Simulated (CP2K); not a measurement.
# SnNH3F (SMILES [NH2][SnH][F]) at PM3

What is the vertical ionisation energy of SnNH3F at PM3? 

Program for the calculation: CP2K 2026.2.

1 further run of the same task is left out (set aside as unsound or not needed).

## Step 1: The structure to begin with

The species is SnNH3F (6 atoms), meant as a doublet with charge 0. SMILES: `[NH2][SnH][F]`. The coordinates come from a PBE0-D4/def2-TZVP relaxation. This is one conformer, not always the lowest.

Bond lengths: N1–Sn2 2.034 Å, Sn2–F3 1.935 Å, N1–H4 1.015 Å, N1–H5 1.013 Å, Sn2–H6 1.746 Å. Angles: N1–Sn2–F3 98.5°, N1–Sn2–H6 108.0°, F3–Sn2–H6 104.2°, Sn2–N1–H4 112.9°, Sn2–N1–H5 116.2°, H4–N1–H5 108.3°.

## Step 2: The energy at PM3

molecule.pdb reads:

```
HETATM    1 N    MOL A   1      -0.572   0.219  -0.844  1.00  0.00           N
HETATM    2 Sn   MOL A   1       0.196  -0.532   0.883  1.00  0.00          SN
HETATM    3 F    MOL A   1       2.076  -0.369   0.453  1.00  0.00           F
HETATM    4 H    MOL A   1      -0.046  -0.062  -1.665  1.00  0.00           H
HETATM    5 H    MOL A   1      -1.553   0.032  -1.016  1.00  0.00           H
HETATM    6 H    MOL A   1      -0.058   0.648   2.144  1.00  0.00           H
END
```

gas.inp reads:

```
&FORCE_EVAL
   METHOD QUICKSTEP
   &DFT
      MULTIPLICITY 2
      UNRESTRICTED_KOHN_SHAM T
      # Quickstep
      &QS
         METHOD PM3
         EPS_DEFAULT 1.0E-10
         &SE
            &COULOMB
               CUTOFF [angstrom] 50
               RC_RANGE [angstrom] 0
            &END COULOMB
            &EXCHANGE
               CUTOFF [angstrom] 50
               RC_RANGE [angstrom] 0
            &END EXCHANGE
         &END SE
      &END QS
      &POISSON
         PERIODIC NONE
         POISSON_SOLVER ANALYTIC
      &END POISSON
      # self-consistent field
      &SCF
         SCF_GUESS ATOMIC
         EPS_SCF 1.0E-07
         MAX_SCF 40
         &OT
            MINIMIZER CG
            PRECONDITIONER FULL_ALL
         &END OT
         &OUTER_SCF
            EPS_SCF 1.0E-07
            MAX_SCF 8
         &END OUTER_SCF
      &END SCF
      # extra output
      &PRINT
         &MOMENTS
            PERIODIC F
            REFERENCE COM
            MAX_MOMENT 1
         &END MOMENTS
         &MO_CUBES
            NLUMO 1
            NHOMO -1
            WRITE_CUBE F
         &END MO_CUBES
         &HIRSHFELD OFF
         &END HIRSHFELD
      &END PRINT
   &END DFT
   &SUBSYS
      # box in angstrom
      &CELL
         ABC 19.6 17.2 19.8
         PERIODIC NONE
      &END CELL
      &TOPOLOGY
         COORD_FILE_NAME molecule.pdb
         COORD_FILE_FORMAT PDB
         CONN_FILE_FORMAT OFF
         &CENTER_COORDINATES
         &END CENTER_COORDINATES
      &END TOPOLOGY
   &END SUBSYS
&END FORCE_EVAL

&GLOBAL
   PROJECT_NAME gas
   RUN_TYPE ENERGY
   PRINT_LEVEL MEDIUM
&END GLOBAL
```

On the command line:

```
$ OMP_NUM_THREADS=1 cp2k.psmp -i gas.inp > gas.out 2>&1
```

What it wrote:

```text
CP2K| version string:                                       CP2K version 2026.2
[...]
 GLOBAL| Method name                                                        CP2K
[...]
 GLOBAL| Run type                                                         ENERGY
[...]
                             - Atoms:                                          6
[...]
                             - Spherical basis functions:                     15
[...]
 Number of electrons:                                                         10
[...]
     1 OT CG       0.15E+00    0.0     0.17420728       -24.7051600064 -2.47E+01
[...]
    18 OT CG       0.91E+00    0.0     0.00000004       -26.8386334959 -1.49E-12
  *** SCF run converged in    18 steps ***
  Core-core repulsion energy [eV]:                            750.15707563214539
  Core Hamiltonian energy [eV]:                             -1223.48561254939432
  Two-electron integral energy [eV]:                         -513.97564264996288
  Electronic energy [eV]:                                   -1480.47343387437581
  Total energy [eV]:                                         -730.31635824223031
  Atomic reference energy [eV]:                               728.86693497323722
  Heat of formation [kcal/mol]:                               -33.42449727149929
[...]
 SE_DIPOLE| Moment [Debye]          2.73948961       0.72328131       0.98451592
 SE_DIPOLE| Derivative [a.u.]       0.00000000       0.00000000       0.00000000
 *** WARNING in qs_scf_post_se.F:140 :: Printing of MO cube files not ***
 *** implemented for Semi-Empirical method.                           ***
 ENERGY| Total FORCE_EVAL ( QS ) energy [hartree]            -26.838633495895074
[...]
```

It took 4.2 s on 1 thread of AMD EPYC 7R43 (Zen 3), shared host; peak memory 0.18 GiB.

## Step 3: The singlet cation

molecule.pdb is that of step 2.

molecule.inp reads:

```
&GLOBAL
    PROJECT_NAME molecule
    RUN_TYPE ENERGY
    PRINT_LEVEL MEDIUM
&END

&FORCE_EVAL
    METHOD QS
    &DFT
        CHARGE 1
        MULTIPLICITY 1
        ! Quickstep
        &QS
            METHOD PM3
            EPS_DEFAULT 1.0E-10
            &SE
                &COULOMB
                    CUTOFF [angstrom] 50
                    RC_RANGE [angstrom] 0
                &END
                &EXCHANGE
                    CUTOFF [angstrom] 50
                    RC_RANGE [angstrom] 0
                &END
            &END
        &END
        &POISSON
            PERIODIC NONE
            POISSON_SOLVER ANALYTIC
        &END
        &SCF
            SCF_GUESS ATOMIC
            EPS_SCF 1.0E-07
            MAX_SCF 40
            &OT ON
                MINIMIZER DIIS
                PRECONDITIONER FULL_SINGLE_INVERSE
            &END
            &OUTER_SCF
                EPS_SCF 1.0E-07
                MAX_SCF 5
            &END
        &END
        &PRINT
            &MOMENTS
                PERIODIC F
                REFERENCE COM
                MAX_MOMENT 1
            &END
            &MO_CUBES
                NLUMO 5
                NHOMO -1
                WRITE_CUBE F
            &END
            &HIRSHFELD OFF
            &END
        &END
    &END
    ! structure
    &SUBSYS
        ! box in angstrom
        &CELL
            ABC [angstrom] 19.6 17.2 19.8
            PERIODIC NONE
        &END
        &TOPOLOGY
            COORD_FILE_NAME molecule.pdb
            COORD_FILE_FORMAT PDB
            CONN_FILE_FORMAT OFF
            &CENTER_COORDINATES
            &END
        &END
    &END
&END
```

On the command line:

```
$ OMP_NUM_THREADS=1 cp2k.psmp -i molecule.inp > molecule.out 2>&1
```

What it wrote:

```text
CP2K| version string:                                       CP2K version 2026.2
[...]
 GLOBAL| Method name                                                        CP2K
[...]
 GLOBAL| Run type                                                         ENERGY
[...]
                             - Atoms:                                          6
[...]
                             - Spherical basis functions:                     15
[...]
 Number of electrons:                                                         18
[...]
     1 OT DIIS     0.80E-01    0.0     0.35697479       -24.2817218224 -2.43E+01
[...]
     6 OT DIIS     0.80E-01    0.0     0.00000006       -26.5012253511 -7.57E-13
  *** SCF run converged in     6 steps ***
  Core-core repulsion energy [eV]:                            750.15707563214539
  Core Hamiltonian energy [eV]:                             -1191.49159065828576
  Two-electron integral energy [eV]:                         -559.60100134482116
  Electronic energy [eV]:                                   -1471.29209133069639
  Total energy [eV]:                                         -721.13501569855089
  Atomic reference energy [eV]:                               728.86693497323722
  Heat of formation [kcal/mol]:                               178.30230839314302
[...]
 SE_DIPOLE| Moment [Debye]          4.50378653       1.18374604       1.47453209
 SE_DIPOLE| Derivative [a.u.]       0.00000000       0.00000000       0.00000000
 *** WARNING in qs_scf_post_se.F:140 :: Printing of MO cube files not ***
 *** implemented for Semi-Empirical method.                           ***
 ENERGY| Total FORCE_EVAL ( QS ) energy [hartree]            -26.501225351124546
[...]
```

It took 1.6 s on 1 thread of AMD EPYC 7R43 (Zen 3), shared host; peak memory 0.18 GiB.

## Step 4: What came out

Level: PM3.

| quantity | value |
| --- | --- |
| doublet SnNH3F: total energy | -26.83863 Eh |
| doublet SnNH3F: dipole moment | 3.00 D |
| doublet SnNH3F: heat of formation | -33.4 kcal/mol |
| singlet cation: total energy | -26.50123 Eh |
| singlet cation: heat of formation | 178.3 kcal/mol |
| vertical ionisation energy (to the singlet cation) | 9.181 eV |

What this shows: Removing an electron at fixed nuclei costs 9.18 eV (212 kcal/mol). Only the singlet of the ionised species was computed; a triplet could lie lower.
